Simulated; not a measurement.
# BF2H3S: search for a transition state

Wanted: the transition state of a four-centre ligand exchange (form B1–H6, S2–H5 and break B1–S2, H5–H6). The guess is relaxed with those distances held, a saddle search follows, and vibrations and two downhill relaxations check it.

Computed with an electronic-structure code, Gaussian basis. Level: PBE0-D4, def2-SVP first, then def2-TZVP.

31 further runs of the same task are left out: 31 set aside as unsound or not needed.

## Step 1: Starting geometry

The guess: 7 atoms, charge 0, spin multiplicity 1.

Atoms are counted from 1 here; the program's logs count them from 0.

Bond lengths: B1–F3 1.312 Å, B1–F4 1.316 Å, S2–H7 1.329 Å. Angles: F3–B1–F4 121.7°.

Coordinates:

```xyz
7
BF2H3S
B    -0.6858   -0.1991   -0.1009
S     1.2932    0.3907   -0.8745
F    -1.2868   -1.1093   -0.8301
F    -1.3410    0.8231    0.4077
H     0.7471   -0.5457    0.5594
H    -0.0156   -0.9082    1.0601
H     1.2888    1.5487   -0.2217
```

Distances that are to change: B1–H6 1.52 Å, S2–H5 1.80 Å, B1–S2 2.21 Å, H5–H6 0.98 Å.

## Step 2: Constrained relaxation of the guess

File hold/in.yaml:

```yaml
crystal:
  periodic: [false, false, false]
  atoms:
    - {symbol: B, position_ang: [-0.685800, -0.199100, -0.100900]}
    - {symbol: S, position_ang: [1.293200, 0.390700, -0.874500]}
    - {symbol: F, position_ang: [-1.286800, -1.109300, -0.830100]}
    - {symbol: F, position_ang: [-1.341000, 0.823100, 0.407700]}
    - {symbol: H, position_ang: [0.747100, -0.545700, 0.559400]}
    - {symbol: H, position_ang: [-0.015600, -0.908200, 1.060100]}
    - {symbol: H, position_ang: [1.288800, 1.548700, -0.221700]}
basis:
  gaussian: {orbitals: def2-SVP}
hamiltonian: {xc: pbe0, dispersion: d4}
relax: {f_tol: 0.08, max_steps: 120, escape_saddle: false, constraints: [{distance: [0, 5]}, {distance: [1, 4]}, {distance: [0, 1]}, {distance: [4, 5]}]}
```

No record of the launch command was kept for these runs.

The runs that follow: Force constants to start from; Saddle search in the small basis; Saddle search in triple zeta; Checking the order of the point; Relaxing after a step of 0.30 Å one way along the mode; Relaxing after a step of 0.30 Å the other way along the mode.

**Question.** What will these runs give? Wanted: imaginary mode; barrier from the start side; barrier from the end side; energy of the step; pairs that change; zero-point energy at the saddle.

As calculated:

| quantity | value |
| --- | --- |
| imaginary mode | 1089i cm⁻¹ |
| barrier from the start side | 35.7 kcal/mol |
| barrier from the end side | 28.0 kcal/mol |
| energy of the step | +7.7 kcal/mol |
| pairs that change | B1–H6 formed, S2–H5 formed, B1–S2 broken, H5–H6 broken |
| zero-point energy at the saddle | 0.937 eV |

**Reading.** One imaginary mode, 1089i cm⁻¹, makes this a first-order saddle. It joins the planned start and end. At PBE0-D4/def2-TZVP the electronic barrier is 35.7 kcal/mol, about 60 kT at 298 K, and the step runs 7.7 kcal/mol uphill. With so stiff a mode tunnelling counts: Wigner's rough correction is a factor of 2.2 at 298 K. Lower complexes than these ends may exist.

Time and hardware: 136 of the runs behind this (inputs of 2 to 7 atoms) took 0.1 to 67 s of wall time each (median 2.1 s), on 2 threads (processor not recorded). For example: PBE0-D4/def2-TZVP relaxation (4 runs, 2 to 5 atoms), 0.15 to 9 s each; PBE0-D4/def2-SVP (2 runs, 7 atoms), 9 to 35 s each; PBE0-D4/def2-TZVP vibrational analysis (7 runs, 2 to 7 atoms), 0.25 to 67 s each; PBE0-D4/def2-TZVP (2 runs, 7 atoms), 34 to 42 s each. This isn't a like-for-like benchmark. The program was a development build.
